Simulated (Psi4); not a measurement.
# [BF4]− (tetrafluoroborate) at DSD-PBEP86/aug-cc-pVDZ (density fitting for correlation)

What is the energy change on altering one bond length of [BF4]− (tetrafluoroborate) at DSD-PBEP86/aug-cc-pVDZ (density fitting for correlation)? 

The results are computed with Psi4 1.11.

2 further runs of the same task are left out: 2 set aside as unsound or not needed.

## 1. The structure to begin with

The species is [BF4]− (5 atoms), meant as a singlet with charge -1. As SMILES, `F[B-](F)(F)F`. Geometry: relaxed at PBE0-D4/def2-TZVPD.

Bond lengths: F1–B2 1.406 Å, B2–F3 1.406 Å, B2–F4 1.406 Å, B2–F5 1.406 Å. Angles: F1–B2–F3 109.5°, F1–B2–F4 109.5°, F1–B2–F5 109.5°, F3–B2–F4 109.5°, F3–B2–F5 109.5°, F4–B2–F5 109.5°.

## 2. The energy at DSD-PBEP86/aug-cc-pVDZ (density fitting for correlation)

Contents of bf4.dat:

```
memory 2200 mb

molecule {
  -1 1
  F     -0.057100    -0.040200     1.404000
  B      0.000000     0.000000     0.000100
  F      0.948900    -0.931000    -0.457200
  F     -1.262500    -0.319100    -0.529700
  F      0.370700     1.290300    -0.417200
  units angstrom
  symmetry c1
  no_reorient
  no_com
}

set globals {
  basis                aug-cc-pVDZ
  puream               true
  e_convergence        1e-09
  d_convergence        1e-08
  scf_type             pk
  dft_radial_points    99
  dft_spherical_points 590
  num_frozen_docc      5
}

e, wfn = energy("dsd-pbep86", return_wfn=True)
print_variables()
```

Started as:

```console
psi4 -i bf4.dat -o bf4.out -n 1
```

bf4.out:

```text
[...]
  Running in c1 symmetry.
[...]
  Nuclear repulsion =  179.786669064899513
[...]
  Multiplicity = 1
[...]
  Nalpha       = 21
  Nbeta        = 21
[...]
    Number of basis functions: 115
[...]
   @RKS iter   1:  -423.32649294840365   -1.16739e+00   5.57151e-03 ADIIS/DIIS
[...]
   @RKS iter   9:  -423.46189923734232   -2.85354e-11   5.29965e-09 DIIS
[...]
    Orbital Energies [Eh]
    ---------------------
    Doubly Occupied:
       1A    -25.504415     2A    -25.504361     3A    -25.504358
       4A    -25.504352     5A     -7.222233     6A     -1.272488
       7A     -1.213515     8A     -1.213445     9A     -1.213436
      10A     -0.521279    11A     -0.451785    12A     -0.451760
      13A     -0.451756    14A     -0.367023    15A     -0.367020
      16A     -0.334906    17A     -0.334882    18A     -0.334880
      19A     -0.306745    20A     -0.306744    21A     -0.306721
[...]
  @RKS Final Energy:  -423.46189923734232
   => Energetics <=
    Nuclear Repulsion Energy =            179.7866690648995132
    One-Electron Energy =                -959.7298424167668145
    Two-Electron Energy =                 369.6408937247741164
    DFT Exchange-Correlation Energy =     -13.1596196102491714
    Empirical Dispersion Energy =           0.0000000000000000
    VV10 Nonlocal Energy =                  0.0000000000000000
    Total Energy =                       -423.4618992373423225
[...]
 Multipole Moments:
 ------------------------------------------------------------------------------------
     Multipole            Electronic (a.u.)      Nuclear  (a.u.)        Total (a.u.)
 ------------------------------------------------------------------------------------
 L = 1.  Multiply by 2.5417464519 to convert [e a0] to [Debye]
 Dipole X            :          0.0000234           -0.0000000            0.0000234
 Dipole Y            :         -0.0000474            0.0000000           -0.0000474
 Dipole Z            :          0.0013123           -0.0007559            0.0005564
 Magnitude           :                                                    0.0005589
[...]
```

Wall time 19 s (1 thread of AMD EPYC 7B13 (Zen 3), shared host); peak memory 0.8 GiB.

## 3. The distorted shape, same level

Contents of job.json:

```json
{
  "schema_name": "qcschema_input",
  "schema_version": 1,
  "molecule": {
    "schema_name": "qcschema_molecule",
    "schema_version": 2,
    "symbols": ["F", "B", "F", "F", "F"],
    "geometry": [-0.16185882, -0.11395238, 3.97975566, 0.0, 0.0, 0.00018897, 1.79316112, -1.75933502, -0.86398278, -2.38577923, -0.60301161, -1.00098793, 0.70052147, 2.43831362, -0.78839374],
    "molecular_charge": -1,
    "molecular_multiplicity": 1,
    "fix_symmetry": "c1"
  },
  "driver": "energy",
  "model": {
    "method": "dsd-pbep86",
    "basis": "aug-cc-pVDZ"
  },
  "keywords": {
    "reference": "rks",
    "puream": true,
    "e_convergence": 1e-09,
    "d_convergence": 1e-08,
    "scf_type": "pk",
    "dft_radial_points": 99,
    "dft_spherical_points": 590,
    "num_frozen_docc": 5
  }
}
```

Started as:

```console
psi4 --qcschema job.json -n 1 --memory 2200MB
```

stdout:

```text
[...]
  Running in c1 symmetry.
[...]
  Nuclear repulsion =  162.495189977687630
[...]
  Multiplicity = 1
[...]
  Nalpha       = 21
  Nbeta        = 21
[...]
    Number of basis functions: 115
[...]
   @RKS iter   1:  -423.20455374035913   -1.44080e+00   6.08430e-03 ADIIS/DIIS
[...]
   @RKS iter  10:  -423.37626671652242   -6.70184e-11   8.95162e-09 DIIS
[...]
    Orbital Energies [Eh]
    ---------------------
    Doubly Occupied:
       1A    -25.565299     2A    -25.565292     3A    -25.565285
       4A    -25.433936     5A     -7.319722     6A     -1.313191
       7A     -1.267387     8A     -1.267376     9A     -1.090339
      10A     -0.560272    11A     -0.490815    12A     -0.490811
      13A     -0.448674    14A     -0.403513    15A     -0.403511
      16A     -0.374730    17A     -0.374725    18A     -0.359882
      19A     -0.253672    20A     -0.248602    21A     -0.248602
[...]
  @RKS Final Energy:  -423.37626671652242
   => Energetics <=
    Nuclear Repulsion Energy =            162.4951899776876303
    One-Electron Energy =                -924.2957616263154250
    Two-Electron Energy =                 351.5320042862493892
    DFT Exchange-Correlation Energy =     -13.1076993541440636
    Empirical Dispersion Energy =           0.0000000000000000
    VV10 Nonlocal Energy =                  0.0000000000000000
    Total Energy =                       -423.3762667165224229
[...]
 Multipole Moments:
 ------------------------------------------------------------------------------------
     Multipole            Electronic (a.u.)      Nuclear  (a.u.)        Total (a.u.)
 ------------------------------------------------------------------------------------
 L = 1.  Multiply by 2.5417464519 to convert [e a0] to [Debye]
 Dipole X            :          0.0596649           -0.0025375            0.0571274
 Dipole Y            :          0.0419345           -0.0017864            0.0401480
 Dipole Z            :         -1.4657555            0.0623444           -1.4034111
 Magnitude           :                                                    1.4051470
[...]
```

The result, in JSON:

```text
{
 "driver": "energy",
 "model": {
  "method": "dsd-pbep86",
  "basis": "aug-cc-pVDZ"
 },
 "success": true,
 "return_result": -423.8623390740349,
 "properties": {
  "calcinfo_nbasis": 115,
  "calcinfo_nmo": 115,
  "calcinfo_nalpha": 21,
  "calcinfo_nbeta": 21,
  "calcinfo_natom": 5,
  "nuclear_repulsion_energy": 162.49518997768763,
  "return_energy": -423.8623390740349,
  "scf_one_electron_energy": -924.2957616263154,
  "scf_two_electron_energy": 351.5320042862494,
  "scf_xc_energy": -13.107699354144064,
  "scf_dipole_moment": [0.05712738434312098, 0.040148005463260944, -1.4034111248574472],
  "scf_total_energy": -423.3762667165224,
  "scf_iterations": 10
 }
}
```

Run time: 18 s. Hardware: 1 thread of AMD EPYC 7B13 (Zen 3), shared host; peak memory 0.79 GiB.

## 4. Outcome

Level: DSD-PBEP86/aug-cc-pVDZ (density fitting for correlation), 5 core orbitals frozen.

| quantity | value |
| --- | --- |
| first shape: total energy | -423.93579 Eh |
| first shape: HOMO energy (SCF part's orbitals) | -8.35 eV |
| first shape: LUMO energy (SCF part's orbitals) | 4.78 eV |
| first shape: HOMO–LUMO gap (to an unbound level, set by the basis) | 13.13 eV |
| distorted shape: total energy | -423.86234 Eh |
| distorted shape: HOMO energy (SCF part's orbitals) | -6.76 eV |
| distorted shape: LUMO energy (SCF part's orbitals) | 4.63 eV |
| distorted shape: HOMO–LUMO gap (to an unbound level, set by the basis) | 11.40 eV |
| energy change with the F1–B2 bond stretched from 1.406 to 2.108 Å | 1.999 eV |

What this shows: With the F1–B2 bond stretched from 1.406 to 2.108 Å the energy rises by 2.00 eV (46 kcal/mol). The first shape isn't relaxed at this level, so the change isn't measured from a minimum.
